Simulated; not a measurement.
**ReS: magnetic order and moments**

This session on ReS sets out to find which magnetic order is lowest.

Program: an electronic-structure code. Level of theory: DFT PBEsol, scalar-relativistic, plane waves, PAW for the base; runs at other levels say so in their headings and inputs. These are calculated values, not measurements.

3 further runs of the same task are left out: 1 for a known fault of the program, 2 set aside as unsound or not needed.

### 1 Starting point

Symmetry: F-43m, No. 216, cubic system. Conventional cell: a = 5.184 Å, b = 5.184 Å, c = 5.184 Å, α = 90.00°, β = 90.00°, γ = 90.00°. Re (site symmetry -43m) has 4 S at 2.24 Å as nearest neighbours. S (site symmetry -43m) is surrounded by 4 Re at 2.24 Å.

As a file:

```
Re S
1.0
     0.00000    2.59204    2.59204
     2.59204    0.00000    2.59204
     2.59204    2.59204    0.00000
Re S
1 1
Direct
  0.00000 0.00000 0.00000
  0.25000 0.25000 0.25000
```

It is the result of an earlier relaxation at this level (volume 17.42 Å³/atom; gap on the mesh: none (metal)).

This is a hypothetical structure, made by putting the elements on a prototype's sites.

### 2 Magnetic start: large parallel starting moments

File input.yaml:

```yaml
crystal:
  lattice:
    - [0.0, 2.592043857, 2.592043857]
    - [2.592043857, 0.0, 2.592043857]
    - [2.592043857, 2.592043857, 0.0]
  atoms:
    - { symbol: Re, position: [0.0, 0.0, 0.0], spin: 3.5 }
    - { symbol: S, position: [0.25, 0.25, 0.25] }
basis:
  ecutwfc: 420
kpoints:
  mp_grid: { grid: [14, 14, 14] }
hamiltonian:
  xc: pbesol
scf:
  occupations: { method: gaussian, width: 0.1 }
  lower_state_search: "off"
output:
  forces: true
  stress: true
  eigenvalues: true
  populations: true
magnetization:
  spin_polarized: true
```

Launch:

```sh
> dft run input.yaml --threads 1 --pin off --max-ram 2560MiB --backend cpu --events-out ev --progress --plain --runs-dir out
```

The program printed (excerpt; [...] marks lines left out):

```text
Warning: RAYON_NUM_THREADS=1 ignored (pool sized by the plan → 1); use --threads N
[...]
Pseudopotentials: kind: paw
Pseudopotential: Re, paw, valence charge 15, recommended cutoff 420 eV (normal), Re.paw
Pseudopotential: S, paw, valence charge 6, recommended cutoff 420 eV (normal), S.paw
Functional definition: PBEsol
[...]
Crystal: 2 atoms, lattice volume = 34.830 Å³
Basis set: ecut = 420 eV, 701 PW (Γ), exchange–correlation on 50×50×50 points (8 copies of the dense FFT grid, shifted against one another)
Bands: 17, of which v1, the nominal top of the filled ones, is band 11 counted from 1 (10 counted from 0)
Symmetry: 24 space group operations
Space group: F-43m (ITA 216), of the structure as read, at distance tolerance 3.3e-5 Å
Magnetic group: BNS 216.74 (UNI 1576), of the structure as read, at distance tolerance 3.3e-5 Å
k-points: 104 of 2744 (time reversal used)
[...]
Starting moments: Σ|m| = 3.5 μB on 1 of 2 sites
[...]
SCF iter   1: F=—  HF=-11620.653757 eV  |F-HF|=—  |Δ(HF+E_count)|=         —  Δρ=7.04e-2 (↑6.92e-2 ↓7.04e-2)  dr2=5.10e-1  dr2_m=1.35e0  M=0.877 μB ∫|m|=1.067 μB  β_m=0.30  ethr=2.41e-3  ⟨swp⟩=1.0  Hψ=24296  notcnv=0
[...]
spin=Collinear: Kerker preconditioning applied to the charge; magnetization (m = ρ↑ − ρ↓) channel mixes plain (no charge-response kernel on spin).
spin-set hold released at iteration 1 (the charge has settled, or the pull on large starting moments outlasts its swing): the magnetisation degrees of freedom join the quasi-Newton model from the next iteration; the mixer history was flushed
[...]
SCF iter  11: F=-11621.564818 eV  HF=-11621.564818 eV  |F-HF|=2.55e-11  |Δ(HF+E_count)|=   1.24e-9  Δρ=4.70e-7 (↑4.57e-7 ↓4.70e-7)  dr2=4.05e-10  dr2_m=1.30e-11  M=-0.000 μB ∫|m|=0.000 μB  ethr=1.16e-11  ⟨swp⟩=1.0  Hψ=8487  notcnv=0
WARN: the starting moments were not kept: the SCF closed with an absolute magnetisation of 2.5e-5 μB, where they sum to 3.5 μB in size (1 site). That is at most 0.1 of that sum. Measured as dr2_m measures the in/out step, that magnetisation stands 1.7e-10 eV from none, at or under the [...]
SCF converged after 11 iterations
Magnetization: -0.0000 μB (10.5000 up, 10.5000 down)
Absolute magnetization: 0.0000 μB (∫|ρ↑−ρ↓|, with the PAW one-centre terms)
Spin contamination: 0.0000 ħ² per cell (⟨S²⟩ above its minimum at these occupations)
Per-site moments (μB) at R_I (Å): [(-1.4652587736931744e-5, 0.925970029002727), (-3.7398005728391455e-7, 0.925970029002727)]
Free energy (F): -11621.564818 eV
[...]
E sigma→0 (E₀):  -11621.558348 eV
Entropy (-TS):   -0.012941 eV (-6.470 meV/atom)
Fermi energy:    14.039749 eV
[...]
--- Forces (eV/Å), atoms counted from 1 ---
  atom   1  Re    -0.00000000     0.00000000    -0.00000000
  atom   2  S     -0.00000000     0.00000000    -0.00000000
[...]
--- Stress (GPa, compression-positive) ---
        0.008829      -0.000000       0.000000
       -0.000000       0.008829      -0.000000
        0.000000      -0.000000       0.008829
  P = ⅓ Tr σ = 0.0088 GPa (0.088 kbar)
--- Band table (eV; the first three rows and the last of 208) ---
  k-point 0 ↑: bands = ["-65.4830", "-27.4812", "-27.4812", "-27.4812", "-1.8547", "7.6954", "7.6954", "7.6954", "12.8541", "12.8541", "15.3114", "18.9646", "18.9646", "18.9646", "22.3574", "22.3574", "22.3574"]
[...]
--- Löwdin populations: 2 sites ---
  site symbol       q [e]    m [muB]
     0     Re     14.9270    -0.0000
     1      S      5.7434    -0.0000
  spilling = 0.015695 (of n_electrons = 21.000000)
```

Run time: 9.3 s. Hardware: 1 thread of Intel Xeon 6975P-C (Granite Rapids), shared host; peak memory 0.46 GiB.

This run gives -5810.7792 eV/atom at zero smearing, pressure 0.01 GPa and no gap on the mesh. The moments have vanished. The log warns that the starting moments were lost.

### 3 Start: antiferromagnetic, doubled cell, propagation vector (0, 0, 1/2)

File input.yaml:

```yaml
crystal:
  lattice:
    - [0.0, 2.592043857, 2.592043857]
    - [2.592043857, 0.0, 2.592043857]
    - [5.1840877139, 5.1840877139, 0.0]
  atoms:
    - { symbol: Re, position: [0.0, 1.0, 1.0], spin: 2.0 }
    - { symbol: S, position: [0.25, 0.25, 0.125] }
    - { symbol: Re, position: [0.0, 1.0, 0.5], spin: -2.0 }
    - { symbol: S, position: [0.25, 0.25, 0.625] }
basis:
  ecutwfc: 420
kpoints:
  mp_grid: { grid: [14, 14, 7] }
hamiltonian:
  xc: pbesol
scf:
  occupations: { method: gaussian, width: 0.1 }
  lower_state_search: "off"
output:
  forces: true
  stress: true
  eigenvalues: true
  populations: true
magnetization:
  spin_polarized: true
```

Launch:

```sh
> dft run input.yaml --threads 1 --pin off --max-ram 2560MiB --backend cpu --events-out ev --progress --plain --runs-dir out
```

The program printed (excerpt; [...] marks lines left out):

```text
Warning: RAYON_NUM_THREADS=1 ignored (pool sized by the plan → 1); use --threads N
[...]
[... 4 set-up lines as earlier in the session ...]
[...]
Crystal: 4 atoms, lattice volume = 69.661 Å³
Basis set: ecut = 420 eV, 1401 PW (Γ), exchange–correlation on 50×50×100 points (8 copies of the dense FFT grid, shifted against one another)
Bands: 28, of which v1, the nominal top of the filled ones, is band 21 counted from 1 (20 counted from 0)
Symmetry: 6 space group operations
Space group: R3m (ITA 160), of the structure as read, at distance tolerance 4.1e-5 Å
Magnetic group: BNS 160.68 (UNI 1298), of the structure as read, at distance tolerance 4.1e-5 Å
k-points: 144 of 1372 (time reversal used)
[...]
Starting moments: Σ|m| = 4 μB on 2 of 4 sites
Starting magnetic order: antiferromagnet; a translation exchanges its spin sublattices: spin-degenerate at every k-point
[...]
WARN: the starting moments were not kept: the SCF closed with an absolute magnetisation of 1.1e-5 μB, where they sum to 4 μB in size (2 sites). That is at most 0.1 of that sum. Measured as dr2_m measures the in/out step, that magnetisation stands 9.8e-12 eV from none, at or under the [...]
Per-site moments (μB) at R_I (Å): [(-2.4460158938628804e-6, 0.9259700289848654), (7.521281393619301e-7, 0.9259700289848654), (2.4460158938628804e-6, 0.9259700289848654), (-7.521281393619304e-7, 0.9259700289848654)]
Free energy (F): -23243.129637 eV
[...]
E sigma→0 (E₀):  -23243.116696 eV
Entropy (-TS):   -0.025882 eV (-6.470 meV/atom)
Fermi energy:    14.039749 eV
[...]
--- Forces (eV/Å), atoms counted from 1 ---
  atom   1  Re     0.00000067     0.00000067    -0.00000067
  atom   2  S      0.00000005     0.00000005    -0.00000005
  atom   3  Re     0.00000067     0.00000067    -0.00000067
  atom   4  S      0.00000005     0.00000005    -0.00000005
[...]
--- Stress (GPa, compression-positive) ---
        0.008836      -0.000001       0.000001
       -0.000001       0.008836       0.000001
        0.000001       0.000001       0.008836
  P = ⅓ Tr σ = 0.0088 GPa (0.088 kbar)
--- Band table (eV; the first three rows and the last of 288) ---
[...]
--- Löwdin populations: 4 sites ---
  site symbol       q [e]    m [muB]
     0     Re     14.9270    -0.0000
     1      S      5.7434     0.0000
     2     Re     14.9270     0.0000
     3      S      5.7434    -0.0000
  spilling = 0.015695 (of n_electrons = 42.000000)
```

Run time: 26 s. Hardware: 1 thread of Intel Xeon 6975P-C (Granite Rapids), shared host; peak memory 0.66 GiB.

Result: -5810.7792 eV/atom at zero smearing, pressure 0.01 GPa and no gap on the mesh. The moments have vanished. The log warns that the starting moments were lost.

### 4 Which state is lowest

All runs keep the base geometry. A propagation vector, in units of the reciprocal vectors, doubles the cell. Energies are extrapolated to zero smearing. The moments by site are integrated in spheres around the atoms, sized by the neighbour distance.

| start | ends | energy above the lowest (meV/atom) | site moments (μB) | gap on the mesh (eV) | pressure (GPa) | CPU time |
| --- | --- | --- | --- | --- | --- | --- |
| no spin | non-magnetic (imposed) | 0.00 | none | metal | 0.0 | 12 s |
| large parallel starting moments | non-magnetic | 0.00 | none over 0.05 | metal | 0.0 | 9.4 s |
| antiferromagnetic, doubled cell, propagation vector (0, 0, 1/2) | non-magnetic | 0.00 | none over 0.05 | metal | 0.0 | 26 s |

### 5 Magnetic start with U = 1 eV: large parallel starting moments

File input.yaml:

```yaml
crystal:
  lattice:
    - [0.0, 2.592043857, 2.592043857]
    - [2.592043857, 0.0, 2.592043857]
    - [2.592043857, 2.592043857, 0.0]
  atoms:
    - { symbol: Re, position: [0.0, 0.0, 0.0], spin: 3.5 }
    - { symbol: S, position: [0.25, 0.25, 0.25] }
basis:
  ecutwfc: 420
kpoints:
  mp_grid: { grid: [14, 14, 14] }
hamiltonian:
  xc: pbesol
  hubbard: { sites: [{ species: Re, l: d, u_eff: 1.0 }] }
scf:
  occupations: { method: gaussian, width: 0.05 }
output:
  forces: true
  stress: true
  eigenvalues: true
  populations: true
magnetization:
  spin_polarized: true
```

Launch:

```sh
> dft run input.yaml --threads 1 --pin off --max-ram 2560MiB --backend cpu --events-out ev --progress --plain --runs-dir out
```

The program printed (excerpt; [...] marks lines left out):

```text
Warning: RAYON_NUM_THREADS=1 ignored (pool sized by the plan → 1); use --threads N
Re: projections on atomic orbitals take those of the free atom [Kr 4d10 4f14] 5s2 5p6 5d5 6s2, of charge +0.00 (hamiltonian.pseudopotentials.projection_atoms); the dataset's partial waves leave at most 7.1e-5 of an orbital's norm unspanned inside its sphere
S: projections on atomic orbitals take those of the free atom [Ne] 3s2 3p4, of charge +0.00 (hamiltonian.pseudopotentials.projection_atoms); the dataset's partial waves leave at most 1.6e-7 of an orbital's norm unspanned inside its sphere
[...]
[... 4 set-up lines as earlier in the session ...]
[...]
Crystal: 2 atoms, lattice volume = 34.830 Å³
[...]
Free energy (F): -11620.473491 eV
[...]
E sigma→0 (E₀):  -11620.471957 eV
Entropy (-TS):   -0.003069 eV (-1.534 meV/atom)
Fermi energy:    13.900670 eV
[...]
--- Forces (eV/Å), atoms counted from 1 ---
  atom   1  Re    -0.00000000     0.00000000     0.00000000
  atom   2  S     -0.00000000     0.00000000    -0.00000000
[...]
--- Stress (GPa, compression-positive) ---
        0.114271       0.000000       0.000000
        0.000000       0.114271      -0.000000
        0.000000      -0.000000       0.114271
  P = ⅓ Tr σ = 0.1143 GPa (1.143 kbar)
--- Band table (eV; the first three rows and the last of 208) ---
  k-point 0 ↑: bands = ["-65.4168", "-27.4306", "-27.4306", "-27.4306", "-1.8744", "7.6733", "7.6733", "7.6733", "12.5444", "12.5444", "15.2872", "18.9536", "18.9536", "18.9536", "22.3457", "22.3457", "22.3457"]
[...]
Occupation matrices written to <dir>
--- Löwdin populations: 2 sites ---
  site symbol       q [e]    m [muB]
     0     Re     14.9466     0.1323
     1      S      5.7324     0.0071
  spilling = 0.015286 (of n_electrons = 21.000000)
```

Run time: 2.7 min. Hardware: 1 thread of Intel Xeon 6975P-C (Granite Rapids), shared host; peak memory 2 GiB.

Result: -5810.2360 eV/atom at zero smearing, pressure 0.11 GPa and no gap on the mesh. Site moments in spheres: Re +0.08 μB; cell moment 0.15 μB. The log warns that the count of filled bands differs between k-points; that the starting moments were lost.

### 6 Magnetic start with U = 4 eV: no spin polarisation

File input.yaml:

```yaml
crystal:
  lattice:
    - [0.0, 2.592043857, 2.592043857]
    - [2.592043857, 0.0, 2.592043857]
    - [2.592043857, 2.592043857, 0.0]
  atoms:
    - { symbol: Re, position: [0.0, 0.0, 0.0] }
    - { symbol: S, position: [0.25, 0.25, 0.25] }
basis:
  ecutwfc: 420
kpoints:
  mp_grid: { grid: [14, 14, 14] }
hamiltonian:
  xc: pbesol
  hubbard: { sites: [{ species: Re, l: d, u_eff: 4.0 }] }
scf:
  occupations: { method: gaussian, width: 0.05 }
output:
  forces: true
  stress: true
  eigenvalues: true
```

Launch:

```sh
> dft run input.yaml --threads 1 --pin off --max-ram 2560MiB --backend cpu --events-out ev --progress --plain --runs-dir out
```

The program printed (excerpt; [...] marks lines left out):

```text
Warning: RAYON_NUM_THREADS=1 ignored (pool sized by the plan → 1); use --threads N
Re: projections on atomic orbitals take those of the free atom [Kr 4d10 4f14] 5s2 5p6 5d5 6s2, of charge +0.00 (hamiltonian.pseudopotentials.projection_atoms); the dataset's partial waves leave at most 7.1e-5 of an orbital's norm unspanned inside its sphere
S: projections on atomic orbitals take those of the free atom [Ne] 3s2 3p4, of charge +0.00 (hamiltonian.pseudopotentials.projection_atoms); the dataset's partial waves leave at most 1.6e-7 of an orbital's norm unspanned inside its sphere
[...]
[... 4 set-up lines as earlier in the session ...]
[...]
Crystal: 2 atoms, lattice volume = 34.830 Å³
[...]
SCF iter   8: F=-11617.420994 eV  HF=-11617.420994 eV  |F-HF|=7.40e-10  |Δ(HF+E_count)|=   3.92e-8  Δρ=2.71e-6  dr2=1.59e-9  ethr=2.34e-10  ⟨swp⟩=2.5  Hψ=5258  notcnv=0
[...]
SCF converged after 8 iterations
Free energy (F): -11617.420994 eV
[...]
E sigma→0 (E₀):  -11617.420403 eV
Entropy (-TS):   -0.001182 eV (-0.591 meV/atom)
Fermi energy:    13.553028 eV
[...]
--- Forces (eV/Å), atoms counted from 1 ---
  atom   1  Re    -0.00000000    -0.00000000    -0.00000000
  atom   2  S     -0.00000000     0.00000000    -0.00000000
[...]
--- Stress (GPa, compression-positive) ---
        3.546957      -0.000000       0.000000
        0.000000       3.546957      -0.000000
        0.000000      -0.000000       3.546957
  P = ⅓ Tr σ = 3.5470 GPa (35.470 kbar)
--- Band table (eV; the first three rows and the last of 104) ---
  k-point 0: bands = ["-65.1599", "-27.1872", "-27.1872", "-27.1872", "-1.8498", "7.7966", "7.7966", "7.7966", "11.5776", "11.5776", "15.3045", "19.0863", "19.0863", "19.0863", "22.4377"]
[...]
Occupation matrices written to <dir>
```

Wall time 4.6 s (1 thread of Intel Xeon 6975P-C (Granite Rapids), shared host); peak memory 0.41 GiB.

Result: -5808.7102 eV/atom at zero smearing, pressure 3.55 GPa and no gap on the mesh. The log warns that the count of filled bands differs between k-points.

### 7 Magnetic start with U = 4 eV: large parallel starting moments

Edit input.yaml of step 6 so:

```diff
@@ -6,3 +6,3 @@
   atoms:
-    - { symbol: Re, position: [0.0, 0.0, 0.0] }
+    - { symbol: Re, position: [0.0, 0.0, 0.0], spin: 3.5 }
     - { symbol: S, position: [0.25, 0.25, 0.25] }
@@ -21 +21,4 @@
   eigenvalues: true
+  populations: true
+magnetization:
+  spin_polarized: true
```

Launch:

```sh
> dft run input.yaml --threads 1 --pin off --max-ram 2560MiB --backend cpu --events-out ev --progress --plain --runs-dir out
```

The program printed (excerpt; [...] marks lines left out):

```text
Warning: RAYON_NUM_THREADS=1 ignored (pool sized by the plan → 1); use --threads N
Re: projections on atomic orbitals take those of the free atom [Kr 4d10 4f14] 5s2 5p6 5d5 6s2, of charge +0.00 (hamiltonian.pseudopotentials.projection_atoms); the dataset's partial waves leave at most 7.1e-5 of an orbital's norm unspanned inside its sphere
S: projections on atomic orbitals take those of the free atom [Ne] 3s2 3p4, of charge +0.00 (hamiltonian.pseudopotentials.projection_atoms); the dataset's partial waves leave at most 1.6e-7 of an orbital's norm unspanned inside its sphere
[...]
[... 4 set-up lines as earlier in the session ...]
[...]
Crystal: 2 atoms, lattice volume = 34.830 Å³
Basis set: ecut = 420 eV, 701 PW (Γ), exchange–correlation on 50×50×50 points (8 copies of the dense FFT grid, shifted against one another)
[...]
WARN: the starting moments were not kept: the SCF closed with an absolute magnetisation of 1.7e-6 μB, where they sum to 3.5 μB in size (1 site). That is at most 0.1 of that sum. Measured as dr2_m measures the in/out step, that magnetisation stands 5.0e-13 eV from none, at or under the [...]
Spin contamination: 0.0000 ħ² per cell (⟨S²⟩ above its minimum at these occupations)
Per-site moments (μB) at R_I (Å): [(8.374299624301013e-7, 0.925970029002727), (-1.7413336945653353e-7, 0.925970029002727)]
Free energy (F): -11617.420994 eV
[...]
E sigma→0 (E₀):  -11617.420403 eV
Entropy (-TS):   -0.001182 eV (-0.591 meV/atom)
Fermi energy:    13.553028 eV
[...]
--- Forces (eV/Å), atoms counted from 1 ---
  atom   1  Re    -0.00000000    -0.00000000    -0.00000000
  atom   2  S     -0.00000000     0.00000000    -0.00000000
[...]
--- Stress (GPa, compression-positive) ---
        3.546934       0.000000       0.000000
        0.000000       3.546934      -0.000000
        0.000000      -0.000000       3.546934
  P = ⅓ Tr σ = 3.5469 GPa (35.469 kbar)
--- Band table (eV; the first three rows and the last of 208) ---
  k-point 0 ↑: bands = ["-65.1599", "-27.1872", "-27.1872", "-27.1872", "-1.8498", "7.7966", "7.7966", "7.7966", "11.5777", "11.5777", "15.3045", "19.0863", "19.0863", "19.0863", "22.4377", "22.4377", "22.4377"]
[...]
Occupation matrices written to <dir>
--- Löwdin populations: 2 sites ---
  site symbol       q [e]    m [muB]
     0     Re     14.9636     0.0000
     1      S      5.7406    -0.0000
  spilling = 0.014088 (of n_electrons = 21.000000)
```

Run time: 1.9 min. Hardware: 1 thread of Intel Xeon 6975P-C (Granite Rapids), shared host; peak memory 1.9 GiB.

Result: -5808.7102 eV/atom at zero smearing, pressure 3.55 GPa and no gap on the mesh. The moments have vanished. The log warns that the count of filled bands differs between k-points; that the starting moments were lost.

### 8 The magnetic starts in order of energy with U = 4 eV

All runs keep the base geometry. Energies are extrapolated to zero smearing. The moments by site are integrated in spheres around the atoms, sized by the neighbour distance.

| start | ends | energy above the lowest (meV/atom) | site moments (μB) | gap on the mesh (eV) | pressure (GPa) | CPU time |
| --- | --- | --- | --- | --- | --- | --- |
| no spin | non-magnetic (imposed) | 0.00 | none | metal | 3.5 | 4.6 s |
| large parallel starting moments | non-magnetic | 0.00 | none over 0.05 | metal | 3.5 | 1.9 min |

### 9 Results

| quantity | value |
| --- | --- |
| magnetic state | non-magnetic from all starts in the table |
| large parallel starting moments with U = 1 eV | pressure 0.1 GPa, no gap on the mesh, moments Re +0.08 μB |
| magnetic state with U = 4 eV | non-magnetic from all starts in the table |

All starts in the table end without moments: as far as tried, the cell is non-magnetic at this level. No start in the table with U = 4 eV keeps a moment. The magnetic state reached may not be the lowest one. The runs treat Re without spin-orbit coupling. Some metallic runs here have no spin polarisation while others do; where cell and settings agree, the difference is what magnetism gains.
